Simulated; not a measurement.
**C: one candidate of a structure search**

Where does this trial cell of C go when cell and atoms are let free?

Computed with an electronic-structure code (DFT PBE, scalar-relativistic, plane waves, PAW, unless a step's input says otherwise).

## 1. The system as given

It takes space group P4/mmm (No. 123, tetragonal). Conventional cell: a = 1.997 Å, b = 1.997 Å, c = 1.522 Å, α = 90.00°, β = 90.00°, γ = 90.00°. C (site symmetry 4/mmm) has 2 C at 1.52 Å in its first shell of neighbours.

Structure file:

```xyz
1
Lattice="1.9969 0.0000 0.0000 0.0000 1.9969 0.0000 0.0000 0.0000 1.5217" Properties=species:S:1:pos:R:3 pbc="T T T"
C     0.9984    0.9984    0.7608
```

Recipe of the guess: random cell by space group and Wyckoff sites (P4/mmm, No. 123). Its size is a rough estimate.

## 2. The guess as it stands, on a coarse mesh

input.yaml

```yaml
crystal:
  lattice:
    - [1.9968944, 0.0, 0.0]
    - [0.0, 1.9968944, 0.0]
    - [0.0, 0.0, 1.5216893]
  atoms:
    - { symbol: C, position: [0.5, 0.5, 0.5] }
basis:
  ecutwfc: 420
kpoints:
  mp_grid: { grid: [8, 8, 10] }
hamiltonian:
  xc: pbe
scf:
  occupations: { method: gaussian, width: 0.1 }
  lower_state_search: "off"
output:
  forces: true
  stress: true
  eigenvalues: true
```

Started as:

```console
$ dft run input.yaml --threads 1 --pin off --max-ram 2560MiB --backend cpu --events-out ev --progress --plain --runs-dir out
```

The log of the run, cut to the lines that bear on the results:

```text
Warning: RAYON_NUM_THREADS=1 ignored (pool sized by the plan → 1); use --threads N
[...]
Pseudopotentials: kind: paw
Pseudopotential: C, paw, valence charge 4, recommended cutoff 420 eV (normal), C.paw
Functional definition: PBE
[...]
Crystal: 1 atoms, lattice volume = 6.068 Å³
Basis set: ecut = 420 eV, 121 PW (Γ), exchange–correlation on 30×30×24 points (8 copies of the dense FFT grid, shifted against one another)
Bands: 6, of which v1, the nominal top of the filled ones, is band 2 counted from 1 (1 counted from 0)
Symmetry: 16 space group operations
Space group: P4/mmm (ITA 123), of the structure as read, at distance tolerance 1.8e-5 Å
k-points: 90 of 640
[...]
SCF iter   1: F=—  HF=-248.119479 eV  |F-HF|=—  |Δ(HF+E_count)|=         —  Δρ=1.51e-2  dr2=7.34e-3  ethr=1.77e-3  ⟨swp⟩=4.9  Hψ=4265  notcnv=0
[...]
SCF iter   6: F=-248.117665 eV  HF=-248.117665 eV  |F-HF|=1.62e-12  |Δ(HF+E_count)|=  3.56e-11  Δρ=2.70e-7  dr2=9.93e-13  ethr=1.80e-11  ⟨swp⟩=1.6  Hψ=1693  notcnv=0
[...]
SCF converged after 6 iterations
Free energy (F): -248.117665 eV
[...]
E sigma→0 (E₀):  -248.116434 eV
Entropy (-TS):   -0.002462 eV (-2.462 meV/atom)
Fermi energy:    12.720233 eV
[...]
--- Forces (eV/Å), atoms counted from 1 ---
  atom   1  C      0.00000000     0.00000000     0.00000000
[...]
--- Stress (GPa, compression-positive) ---
       -6.057278       0.000000       0.000000
        0.000000      -6.057278       0.000000
        0.000000       0.000000      12.290435
  P = ⅓ Tr σ = 0.0586 GPa (0.586 kbar)
--- Band table (eV; the first three rows and the last of 90) ---
  k-point 0: bands = ["-8.3558", "16.4916", "16.4916", "31.8714", "31.9227", "32.7728"]
[...]
```

Wall time 0.85 s (1 thread of Intel Xeon at 2.50GHz (Skylake/Cascade Lake), shared host); peak memory 0.26 GiB.

The probe gives pressure 0.1 GPa, largest force 0.00 eV/Å, gap on this mesh none (metal). A cheap, loose relaxation comes first.

## 3. Spin check on a coarse mesh

Edit input.yaml of step 2 so:

```diff
@@ -6,3 +6,3 @@
   atoms:
-    - { symbol: C, position: [0.5, 0.5, 0.5] }
+    - { symbol: C, position: [0.5, 0.5, 0.5], spin: 1.0 }
 basis:
@@ -20 +20,4 @@
   eigenvalues: true
+  populations: true
+magnetization:
+  spin_polarized: true
```

Started as:

```console
$ dft run input.yaml --threads 1 --pin off --max-ram 2560MiB --backend cpu --events-out ev --progress --plain --runs-dir out
```

The log of the run, cut to the lines that bear on the results:

```text
[...]
SCF converged after 14 iterations
Magnetization: 0.0000 μB (2.0000 up, 2.0000 down)
Absolute magnetization: 0.0000 μB (∫|ρ↑−ρ↓|, with the PAW one-centre terms)
Spin contamination: 0.0000 ħ² per cell (⟨S²⟩ above its minimum at these occupations)
Per-site moments (μB) at R_I (Å): [(1.3171864582073644e-7, 0.6276968362500001)]
Free energy (F): -248.117665 eV
[...]
E sigma→0 (E₀):  -248.116434 eV
[...]
       -6.057264       0.000000       0.000000
        0.000000      -6.057264       0.000000
        0.000000       0.000000      12.290402
  P = ⅓ Tr σ = 0.0586 GPa (0.586 kbar)
--- Band table (eV; the first three rows and the last of 180) ---
  k-point 0 ↑: bands = ["-8.3558", "16.4916", "16.4916", "31.8714", "31.9227", "32.7728", "56.5303"]
[...]
--- Löwdin populations: 1 site ---
  site symbol       q [e]    m [muB]
     0      C      3.9796     0.0000
  spilling = 0.005105 (of n_electrons = 4.000000)
```

Run time: 4.1 s. Hardware: 1 thread of Intel Xeon at 2.50GHz (Skylake/Cascade Lake), shared host; peak memory 0.26 GiB.

Site by site:

```tsv
atom	Löwdin electrons
C1	3.98
```

The same cell is solved with trial moments on C. The largest site moment that stays is 0.00 μB and the cell's total 0.00 μB. The workflow keeps spin only above 0.25 μB on a site, so the next run goes without spin.

[end of part 1 of 3]
